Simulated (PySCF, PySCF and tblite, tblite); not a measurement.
# C5H10B2: a path driven as rotation about a bond, and NMR exchange

How fast is rotation about a bond in C5H10B2 (`B/C(BC=C)=C\C`), and when do the exchanging lines merge?

Computed with tblite 0.8.0 (tight binding) and PySCF 2.14.0 (DFT, with response routines of our own); each step states its level. Atoms count from 0 throughout.

## (1) The starting structure

17 atoms, charge 0, multiplicity 1; geometry from: force field or distance geometry start.

Bonds of the start (Å): B0–C1 1.57, B0–H7 1.18, B0–H8 1.18, B2–C3 1.57, B2–H9 1.18, C1–B2 1.60, C1–C5 1.36, C3–C4 1.32, C3–H10 1.09, C4–H11 1.08, C4–H12 1.09, C5–C6 1.50, C5–H13 1.09, C6–H14 1.12, C6–H15 1.10, C6–H16 1.11.

## (2) GFN2-xTB relaxation, start minimum

What the job is given:

```
{"job": {"xc": "GFN2-xTB", "basis": "xTB", "kind": "relax"}, "charge": 0, "multiplicity": 1}
B     -0.265700     0.585600    -1.131300
C     -0.315700    -0.286300     0.175800
B      1.032700    -0.978900     0.700400
C      2.478400    -0.407700     0.453300
C      2.745800     0.875500     0.262700
C     -1.462800    -0.547500     0.849700
C     -2.799900     0.006700     0.455100
H      0.723000     0.680600    -1.763000
H     -1.242100     1.107500    -1.548500
H      0.927500    -1.984200     1.312800
H      3.303100    -1.114600     0.545500
H      3.771500     1.197800     0.133100
H      1.959800     1.630200     0.251700
H     -1.429900    -1.181600     1.733700
H     -2.782900     1.122200     0.482700
H     -3.077900    -0.348000    -0.545300
H     -3.571800    -0.345100     1.177600
```

Started as:

```sh
OMP_NUM_THREADS=1 python ens_run.py task.json out
```

One launch serves the whole session.

The log of the run:

```text
step      E/eV     max force
  0    -494.37080    1.202
  1    -494.42953    0.729
  2    -494.45831    0.574
  3    -494.47078    0.306
  4    -494.47550    0.105
  5    -494.47665    0.105
  6    -494.47933    0.136
  7    -494.48126    0.108
  8    -494.48271    0.082
  9    -494.48343    0.067
 10    -494.48408    0.065
 11    -494.48490    0.072
 12    -494.48596    0.088
 13    -494.48707    0.103
 14    -494.48813    0.091
 15    -494.48927    0.098
 16    -494.49068    0.113
 17    -494.49224    0.098
 18    -494.49355    0.080
 19    -494.49458    0.071
 20    -494.49562    0.088
 21    -494.49685    0.101
 22    -494.49826    0.097
 23    -494.49954    0.089
 24    -494.50062    0.084
 25    -494.50178    0.088
 26    -494.50354    0.114
 27    -494.50610    0.150
 28    -494.50862    0.151
 29    -494.51028    0.124
 30    -494.51071    0.154
 31    -494.51320    0.120
 32    -494.51471    0.092
 33    -494.51741    0.143
 34    -494.51964    0.149
 35    -494.52229    0.136
 36    -494.52535    0.104
 37    -494.52829    0.188
 38    -494.53064    0.256
 39    -494.53390    0.134
 40    -494.53686    0.133
 41    -494.53946    0.148
 42    -494.54238    0.178
 43    -494.54712    0.200
 44    -494.55327    0.190
 45    -494.55838    0.135
 46    -494.55073    0.462
 47    -494.56129    0.099
 48    -494.56201    0.085
 49    -494.56452    0.106
 50    -494.56546    0.080
 51    -494.56696    0.075
 52    -494.56760    0.071
 53    -494.56886    0.061
 54    -494.56986    0.086
 55    -494.57108    0.098
 56    -494.57236    0.100
 57    -494.57405    0.108
 58    -494.57591    0.103
 59    -494.57739    0.078
 60    -494.57820    0.059
 61    -494.57870    0.056
 62    -494.57921    0.114
 63    -494.57990    0.089
 64    -494.58089    0.080
 65    -494.58251    0.097
 66    -494.58402    0.115
 67    -494.58728    0.168
 68    -494.59175    0.164
 69    -494.59654    0.165
 70    -494.60217    0.215
 71    -494.60706    0.214
 72    -494.61123    0.152
 73    -494.61664    0.165
 74    -494.62167    0.127
 75    -494.62453    0.101
 76    -494.62693    0.109
 77    -494.62937    0.104
 78    -494.63198    0.107
 79    -494.63356    0.094
 80    -494.63464    0.092
 81    -494.63566    0.091
 82    -494.63702    0.096
 83    -494.63858    0.089
 84    -494.64034    0.114
 85    -494.64197    0.089
 86    -494.64325    0.084
 87    -494.64432    0.089
 88    -494.64559    0.078
 89    -494.64667    0.088
 90    -494.64761    0.061
 91    -494.64829    0.061
 92    -494.64901    0.075
 93    -494.64983    0.069
 94    -494.65080    0.074
 95    -494.65183    0.071
 96    -494.65295    0.085
 97    -494.65422    0.086
 98    -494.65533    0.117
 99    -494.65626    0.075
100    -494.65697    0.063
101    -494.65776    0.061
102    -494.65833    0.054
103    -494.65907    0.066
104    -494.65950    0.054
105    -494.65991    0.051
106    -494.66032    0.053
107    -494.66079    0.068
108    -494.66125    0.070
109    -494.66172    0.055
110    -494.66206    0.041
111    -494.66224    0.027
112    -494.66239    0.031
113    -494.66250    0.025
114    -494.66261    0.024
115    -494.66273    0.025
116    -494.66284    0.027
117    -494.66292    0.023
118    -494.66299    0.019
119    -494.66306    0.020
120    -494.66313    0.025
121    -494.66318    0.022
122    -494.66325    0.015
123    -494.66330    0.012
124    -494.66333    0.017
125    -494.66336    0.015
126    -494.66340    0.016
127    -494.66343    0.014
128    -494.66346    0.013
129    -494.66348    0.011
130    -494.66350    0.012
131    -494.66351    0.008
132    -494.66352    0.008
133    -494.66353    0.007
134    -494.66354    0.008
135    -494.66355    0.008
136    -494.66356    0.009
137    -494.66357    0.010
138    -494.66358    0.012
139    -494.66360    0.014
140    -494.66363    0.015
141    -494.66367    0.015
142    -494.66371    0.015
143    -494.66375    0.018
144    -494.66380    0.017
145    -494.66385    0.016
146    -494.66390    0.020
147    -494.66395    0.019
148    -494.66400    0.019
149    -494.66404    0.016
150    -494.66406    0.009
151    -494.66407    0.009
152    -494.66408    0.006
153    -494.66409    0.006
154    -494.66410    0.005
155    -494.66410    0.006
156    -494.66411    0.006
157    -494.66412    0.007
158    -494.66413    0.009
159    -494.66414    0.012
160    -494.66416    0.013
161    -494.66419    0.014
162    -494.66421    0.013
163    -494.66423    0.010
164    -494.66425    0.009
165    -494.66426    0.006
166    -494.66427    0.005
167    -494.66427    0.005
168    -494.66428    0.005
169    -494.66429    0.004
170    -494.66429    0.004
171    -494.66429    0.004
172    -494.66430    0.005
173    -494.66430    0.006
174    -494.66431    0.006
175    -494.66432    0.006
176    -494.66433    0.006
177    -494.66433    0.006
178    -494.66434    0.005
179    -494.66435    0.004
180    -494.66435    0.003
```

Relaxing gained 0.294 eV and moved the atoms by 0.76 Å on average (rms).

## (3) Relaxed scan, rotation

What the job is given:

```
{"job": {"xc": "GFN2-xTB", "basis": "xTB", "coordinate": [["t", [3, 2, 1, 0], 0.25], ["t", [3, 2, 1, 5], 0.25], ["t", [9, 2, 1, 0], 0.25], ["t", [9, 2, 1, 5], 0.25]], "kind": "drive"}, "charge": 0, "multiplicity": 1}
B     -0.131384     1.040664    -0.578550
C     -0.256946    -0.203807     0.348772
B      1.003864    -0.905767     0.928074
C      2.430517    -0.389020     0.605959
C      2.675191     0.661210    -0.172276
C     -1.453050    -0.721100     0.686975
C     -2.774228    -0.192783     0.238373
H     -0.120508     0.907483    -1.745260
H     -0.187735     2.121853    -0.124216
H      0.871618    -1.843862     1.622011
H      3.288644    -0.902590     1.030300
H      3.664715     1.028315    -0.403613
H      1.849693     1.204995    -0.617963
H     -1.515351    -1.589601     1.334034
H     -2.649788     0.674346    -0.405558
H     -3.322817    -0.964830    -0.303018
H     -3.379432     0.086525     1.102047
```

The log of the run:

```text
point  coordinate     E/eV
  0    -75.000     -494.65311
  1    -60.100     -494.62764
  2    -45.100     -494.59748
  3    -30.000     -494.57612
  4    -14.900     -494.56623
  5      0.200     -494.56457
  6     15.300     -494.58223
  7     30.400     -494.60397
  8     45.300     -494.62480
  9     60.100     -494.62536
 10     75.000     -494.60877
 11     89.900     -494.58547
```

The highest point is number 5, 2.0 kcal/mol above the first.

## (4) Nudged elastic band, leg 1

The job, as its differences from that of step 3:

```diff
@@ -1,2 +1,2 @@
-{"job": {"xc": "GFN2-xTB", "basis": "xTB", "coordinate": [["t", [3, 2, 1, 0], 0.25], ["t", [3, 2, 1, 5], 0.25], ["t", [9, 2, 1, 0], 0.25], ["t", [9, 2, 1, 5], 0.25]], "kind": "drive"}, "charge": 0, "multiplicity": 1}
+{"job": {"xc": "GFN2-xTB", "basis": "xTB", "kind": "neb"}, "charge": 0, "multiplicity": 1}
 B     -0.131384     1.040664    -0.578550
```

The log of the run:

```text
image   E - E0 / eV
  0       0.0000
  1       0.0527
  2       0.0980
  3       0.0844
  4       0.0465
  5       0.0461
  6       0.0331
```

The run did not converge, so its numbers are no properties of the molecule.

## (5) Saddle search, leg 1

What the job is given:

```
{"job": {"xc": "GFN2-xTB", "basis": "xTB", "kind": "saddle"}, "charge": 0, "multiplicity": 1}
B     -0.358850     0.382281    -1.621094
C     -0.287236    -0.390378    -0.281793
B      1.085957    -1.111163    -0.094498
C      2.273474    -0.376225     0.577534
C      2.537799     0.919821     0.424097
C     -1.272644    -0.446515     0.627161
C     -2.647599     0.112722     0.465119
H      0.104993    -0.080341    -2.592901
H     -0.816605     1.460547    -1.673409
H      1.232642    -2.201719    -0.504938
H      2.975605    -0.955596     1.171076
H      3.408785     1.398141     0.848611
H      1.899145     1.549534    -0.176943
H     -1.122583    -0.999089     1.550087
H     -2.669689     0.875190    -0.308779
H     -3.348957    -0.674968     0.184308
H     -2.994239     0.537759     1.406362
```

The log of the run:

```text
step      E/eV     max force
  0    -494.56457   0.0292
  1    -494.56707   0.0494
  2    -494.56728   0.1298
  3    -494.56789   0.0224
  4    -494.56830   0.0446
  5    -494.56845   0.0111
  6    -494.56849   0.0041
  7    -494.56849   0.0000
lowest wavenumbers (cm-1): -39.8 87.1 111.2 128.0 176.7 193.7
```

Point group C1; 1 imaginary mode, 40i cm⁻¹, carried by B0, C4, B2. Steps downhill from it reached both ends.

## (6) Shieldings, start: PBE/pcSseg-1

What the job is given:

```
{"job": {"kind": "nmr", "xc": "PBE", "basis": "pcSseg-1", "pop": false}, "charge": 0, "multiplicity": 1}
B     -0.131384     1.040664    -0.578550
C     -0.256946    -0.203807     0.348772
B      1.003864    -0.905767     0.928074
C      2.430517    -0.389020     0.605959
C      2.675191     0.661210    -0.172276
C     -1.453050    -0.721100     0.686975
C     -2.774228    -0.192783     0.238373
H     -0.120508     0.907483    -1.745260
H     -0.187735     2.121853    -0.124216
H      0.871618    -1.843862     1.622011
H      3.288644    -0.902590     1.030300
H      3.664715     1.028315    -0.403613
H      1.849693     1.204995    -0.617963
H     -1.515351    -1.589601     1.334034
H     -2.649788     0.674346    -0.405558
H     -3.322817    -0.964830    -0.303018
H     -3.379432     0.086525     1.102047
```

The log of the run:

```text
coarse grid: 13808 points
cycle   1  E = -245.6152695762  dE =  4.012e-01  |g| = 6.100e-01  |ddm| = 3.636e+00
cycle   2  E = -245.4372210334  dE =  1.780e-01  |g| = 9.768e-01  |ddm| = 1.702e+00
cycle   3  E = -245.7042232959  dE = -2.670e-01  |g| = 2.803e-01  |ddm| = 1.316e+00
cycle   4  E = -245.7259341353  dE = -2.171e-02  |g| = 6.229e-02  |ddm| = 2.592e-01
cycle   5  E = -245.7269536227  dE = -1.019e-03  |g| = 2.177e-02  |ddm| = 8.049e-02
cycle   6  E = -245.7270696422  dE = -1.160e-04  |g| = 9.869e-03  |ddm| = 2.793e-02
cycle   7  E = -245.7270938012  dE = -2.416e-05  |g| = 4.185e-03  |ddm| = 1.208e-02
cycle   8  E = -245.7270986349  dE = -4.834e-06  |g| = 9.462e-04  |ddm| = 3.691e-03
final grid: 132176 points
cycle   9  E = -245.7804421645  dE = -3.812e-05  |g| = 1.390e-02  |ddm| = 3.912e-02
cycle  10  E = -245.7803694414  dE =  7.272e-05  |g| = 2.125e-02  |ddm| = 3.280e-02
cycle  11  E = -245.7804892060  dE = -1.198e-04  |g| = 4.682e-03  |ddm| = 2.125e-02
cycle  12  E = -245.7804957959  dE = -6.590e-06  |g| = 8.401e-04  |ddm| = 4.748e-03
cycle  13  E = -245.7804959779  dE = -1.820e-07  |g| = 1.959e-04  |ddm| = 8.092e-04
cycle  14  E = -245.7804959864  dE = -8.513e-09  |g| = 7.065e-05  |ddm| = 1.908e-04
cycle  15  E = -245.7804959876  dE = -1.190e-09  |g| = 3.554e-05  |ddm| = 9.859e-05
cycle  16  E = -245.7804959879  dE = -3.447e-10  |g| = 1.224e-05  |ddm| = 3.512e-05
converged SCF energy = -245.7804959879

GIAO shielding tensors (ppm)
atom      isotropic    diamagn.    paramagn.     s11        s22        s33       span
  0 B       13.717     196.978    -183.261    -75.795    -13.894    130.839    206.634
  1 C        9.090     261.549    -252.460    -65.325    -32.701    125.295    190.621
  2 B       30.721     192.355    -161.633     -0.404      9.863     82.706     83.111
  3 C       29.610     257.356    -227.747    -92.335      8.097    173.067    265.402
  4 C       25.571     257.821    -232.250    -76.287     27.634    125.366    201.653
  5 C       16.242     253.673    -237.432    -74.364    -13.562    136.652    211.016
  6 C      149.977     251.063    -101.086    135.883    139.129    174.918     39.035
  7 H       22.945      31.944      -8.999     14.168     25.254     29.413     15.244
  8 H       22.946      31.712      -8.766     14.160     25.254     29.423     15.264
  9 H       25.517      31.668      -6.151     21.580     26.676     28.294      6.714
 10 H       24.196      29.355      -5.159     20.594     24.957     27.037      6.444
 11 H       24.644      28.378      -3.735     22.803     24.240     26.887      4.083
 12 H       28.281      35.199      -6.918     25.445     28.874     30.524      5.078
 13 H       24.697      33.003      -8.306     23.044     23.760     27.287      4.244
 14 H       30.456      31.891      -1.435     26.795     30.458     34.115      7.319
 15 H       29.121      28.347       0.774     26.575     27.357     33.430      6.856
 16 H       29.120      27.921       1.199     26.573     27.356     33.430      6.857
```

It took 31 s on 1 thread of Arm Neoverse V1, shared host; peak memory 0.58 GiB.

Key values: HOMO -6.27 eV, LUMO -2.93 eV; dipole 0.47 D.

(Part 1 of 2 ends here.)
